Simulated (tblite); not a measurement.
**InHBrOF (SMILES [OH][In]([F])[Br]): GFN1-xTB**

Aim: the energy difference between two shapes of InHBrOF at GFN1-xTB, from 2 runs. 

The calculation is run with tblite 0.8.0.

30 further runs of the same task are left out: 30 set aside as unsound or not needed.

## (1) Starting point

The species is InHBrOF (5 atoms), meant as a singlet with charge 0. As SMILES, `[OH][In]([F])[Br]`. The shape was relaxed beforehand at GFN1-xTB. This is one conformer, not always the lowest.

Bond lengths: O1–In2 1.958 Å, In2–F3 1.879 Å, In2–Br4 2.505 Å, O1–H5 0.961 Å. Angles: O1–In2–F3 116.1°, O1–In2–Br4 126.1°, F3–In2–Br4 117.8°, In2–O1–H5 111.8°.

## (2) The harmonic vibrations at GFN1-xTB

Input file input.xyz:

```xyz
5

O      0.432535     1.470130     0.341458
In     0.151946    -0.449374     0.074189
F      1.398498    -1.588570     0.898911
Br    -1.695432    -1.500231    -1.250816
H     -0.237647     1.994346    -0.105242
```

Input file script.py:

```python
"""GFN1-xTB harmonic vibrations"""
import json
import numpy as np
from tblite.interface import Calculator
from tblite.interface import symbols_to_numbers
from ase.data import atomic_masses

symbols = list(map(str, np.loadtxt("input.xyz", skiprows=2, usecols=0, dtype=str, ndmin=1)))
numbers = np.array(symbols_to_numbers(symbols))
positions = np.loadtxt("input.xyz", skiprows=2, usecols=(1, 2, 3), ndmin=2) / 0.529177210903

calc = Calculator("GFN1-xTB", numbers, positions, charge=0, uhf=0)
calc.set("verbosity", 0)
calc.set("accuracy", 0.01)
sp = calc.singlepoint()
h = 0.005  # bohr
n = positions.size
H, D = np.zeros((n, n)), np.zeros((n, 3))
for a in range(n):
    g, d = [], []
    for sign in (1, -1):
        x = positions.ravel().copy()
        x[a] += sign * h
        calc.update(x.reshape(-1, 3))
        y = calc.singlepoint()
        g.append(y.get('gradient').ravel())
        d.append(y.get('dipole'))
    H[a], D[a] = (g[0] - g[1]) / (2 * h), (d[0] - d[1]) / (2 * h)
mass = np.repeat(atomic_masses[numbers], 3)
H = (H + H.T) / 2 / np.sqrt(np.outer(mass, mass))
# project out translations and rotations
com = positions - atomic_masses[numbers] @ positions / atomic_masses[numbers].sum()
T = [np.tile(v, len(numbers)) for v in np.eye(3)] + [np.cross(com, v).ravel() for v in np.eye(3)]
U, sv, _ = np.linalg.svd((np.array(T) * np.sqrt(mass)).T)
Q = U[:, (sv > 1e-3 * sv.max()).sum():]
w, V = np.linalg.eigh(Q.T @ H @ Q)
freq = np.sign(w) * np.sqrt(np.abs(w)) * 5140.487
inten = (((Q @ V).T / np.sqrt(mass)) @ D) ** 2
inten = inten.sum(axis=1) * 974.88
print(f"E = {sp.get('energy'):.8f} Eh, max gradient {np.abs(sp.get('gradient')).max():.2e} Eh/bohr")
print("mode   frequency/cm^-1   IR/(km/mol)")
for i, (v, s) in enumerate(zip(freq, inten), 1):
    print(f"{i:4d} {v:14.2f} {s:14.3f}")
zpe = freq[freq > 0].sum() / 2 / 219474.63
print(f"imaginary modes: {(freq < -10).sum()}, zero-point energy {zpe:.6f} Eh = {zpe * 2625.4996:.4f} kJ/mol")
out = {k: np.asarray(sp.get(k)).tolist() for k in ("energy", "gradient", "charges", "dipole", "orbital-energies", "orbital-occupations")}
out.update(symbols=symbols, positions=(positions * 0.529177210903).tolist(), frequencies=freq.tolist(), intensities=inten.tolist(), zpe=zpe)
json.dump(out, open("results.json", "w"))
```

On the command line:

```bash
$ python script.py
```

The program printed:

```text
E = -15.83433613 Eh, max gradient 2.04e-05 Eh/bohr
mode   frequency/cm^-1   IR/(km/mol)
   1          51.21         62.315
   2          66.44         16.602
   3         114.34         10.699
   4         202.17        245.897
   5         283.56          5.056
   6         462.26         67.071
   7         506.26        101.790
   8         711.10        210.574
   9        3680.12         39.839
imaginary modes: 0, zero-point energy 0.013845 Eh = 36.3512 kJ/mol
```

Run time: 0.64 s. Hardware: 1 thread of Intel Xeon at 2.50GHz (Skylake/Cascade Lake), shared host.

## (3) The distorted shape: energy and forces at GFN1-xTB

Input file geom.xyz:

```xyz
5

O      0.503303     2.041281     0.412093
In     0.132800    -0.453700     0.060700
F      1.415000    -1.618000     0.909300
Br    -1.666700    -1.464900    -1.229500
H     -0.163497     2.573181    -0.031907
```

Input file run.py:

```python
import json
import numpy as np
from tblite.interface import Calculator
from tblite.interface import symbols_to_numbers

symbols = list(map(str, np.loadtxt("geom.xyz", skiprows=2, usecols=0, dtype=str, ndmin=1)))
numbers = np.array(symbols_to_numbers(symbols))
positions = np.loadtxt("geom.xyz", skiprows=2, usecols=(1, 2, 3), ndmin=2) / 0.529177210903

tb = Calculator("GFN1-xTB", numbers, positions, charge=0, uhf=0)
tb.set("accuracy", 0.1)
tb.add("spin-polarization", 1.0)
res = tb.singlepoint()

print(f"E(total): {res.get('energy') * 27.211386:.8f} eV")
eps = np.atleast_2d(res.get("orbital-energies")) * 27.211386
occ = np.atleast_2d(res.get("orbital-occupations"))
filled = occ.sum(axis=0) if eps.shape[0] == 1 else occ[0]
homo = np.nonzero(filled > 0.5)[0].max()
print("  MO   occupation   energy/eV")
for i in range(max(0, homo - 4), min(eps.shape[1], homo + 5)):
    print(f"{i + 1:4d} {filled[i]:10.4f} {eps[0, i]:12.4f}")
mu = res.get("dipole") * 2.541746
print(f"|mu|: {np.linalg.norm(mu):.4f} D, components " + " ".join(f"{c:.4f}" for c in mu))
q = res.get("charges")
g = res.get("gradient")
print("atom     charge      dE/dx        dE/dy        dE/dz   (Eh/bohr)")
for i, s in enumerate(symbols):
    print(f"{s:<2}{i + 1:<3} {q[i]:9.4f} {g[i, 0]:12.7f} {g[i, 1]:12.7f} {g[i, 2]:12.7f}")
print(f"gradient norm {np.linalg.norm(g):.6f} Eh/bohr")
out = {k: np.asarray(res.get(k)).tolist() for k in ("energy", "gradient", "charges", "dipole", "orbital-energies", "orbital-occupations")}
out.update(symbols=symbols, positions=(positions * 0.529177210903).tolist())
json.dump(out, open("results.json", "w"))
```

On the command line:

```bash
$ python run.py
```

The program printed:

```text
------------------------------------------------------------
  cycle        total energy    energy error   density error
------------------------------------------------------------
      1     -15.47816978179  -1.5515336E+01   4.2410047E-01
      2     -15.66372769802  -1.8555792E-01   1.8263869E-01
      3     -15.70655632085  -4.2828623E-02   1.5477226E-01
      4     -15.77619267139  -6.9636351E-02   5.4882013E-02
      5     -15.78228441527  -6.0917439E-03   5.5557302E-02
      6     -15.78065024525   1.6341700E-03   4.9504437E-02
      7     -15.79128391276  -1.0633668E-02   1.6303813E-02
      8     -15.79259310673  -1.3091940E-03   3.7419731E-03
      9     -15.79262335283  -3.0246105E-05   3.0271582E-03
     10     -15.79266539324  -4.2040408E-05   4.3822924E-04
     11     -15.79266623590  -8.4266111E-07   9.4312243E-05
     12     -15.79266626591  -3.0005667E-08   1.6244228E-05
     13     -15.79266626699  -1.0763284E-09   3.8983744E-06
     14     -15.79266626706  -7.1082695E-11   2.3243167E-07
------------------------------------------------------------

 total:                                   0.014 sec
E(total): -429.74033776 eV
  MO   occupation   energy/eV
   8     1.0000     -13.5112
   9     1.0000     -13.2916
  10     1.0000     -13.2513
  11     1.0000     -12.5650
  12     1.0000     -12.1608
  13     0.0000     -10.0857
  14     0.0000      -4.6417
  15     0.0000      -4.3689
  16     0.0000      -4.3310
|mu|: 4.3224 D, components -3.4483 -0.9309 -2.4343
atom     charge      dE/dx        dE/dy        dE/dz   (Eh/bohr)
O 1     -0.6292    0.0043364    0.0450452    0.0047072
In2      0.6388   -0.0348491   -0.0620217   -0.0265775
F 3     -0.3080    0.0044338   -0.0020814    0.0030074
Br4     -0.0117    0.0243353    0.0146669    0.0174851
H 5      0.3101    0.0017435    0.0043910    0.0013779
gradient norm 0.094910 Eh/bohr
```

Wall time 0.37 s (1 thread of Intel Xeon at 2.50GHz (Skylake/Cascade Lake), shared host).

## (4) Summary of results

At GFN1-xTB:

| quantity | value |
| --- | --- |
| first shape: total energy | -15.83434 Eh |
| first shape: dipole moment | 3.54 D |
| first shape: HOMO energy | -12.37 eV |
| first shape: LUMO energy | -8.37 eV |
| first shape: HOMO–LUMO gap | 4.00 eV |
| first shape: largest force on an atom | 0.002 eV/Å |
| first shape: lowest harmonic wavenumber | 51 cm⁻¹ |
| first shape: highest harmonic wavenumber | 3680 cm⁻¹ |
| first shape: zero-point energy | 36.4 kJ/mol |
| distorted shape: total energy | -15.79267 Eh |
| distorted shape: dipole moment | 4.32 D |
| distorted shape: HOMO energy | -12.16 eV |
| distorted shape: LUMO energy | -10.09 eV |
| distorted shape: HOMO–LUMO gap | 2.08 eV |
| distorted shape: largest force on an atom | 3.905 eV/Å |
| energy change with the atoms displaced | 1.134 eV |

**Reading.** With the atoms displaced the energy rises by 1.13 eV (26 kcal/mol). All 9 modes (first shape) are real, so the shape is a minimum at this level. Mulliken charges (first shape) run from -0.58 on O1 to +0.64 on In2.
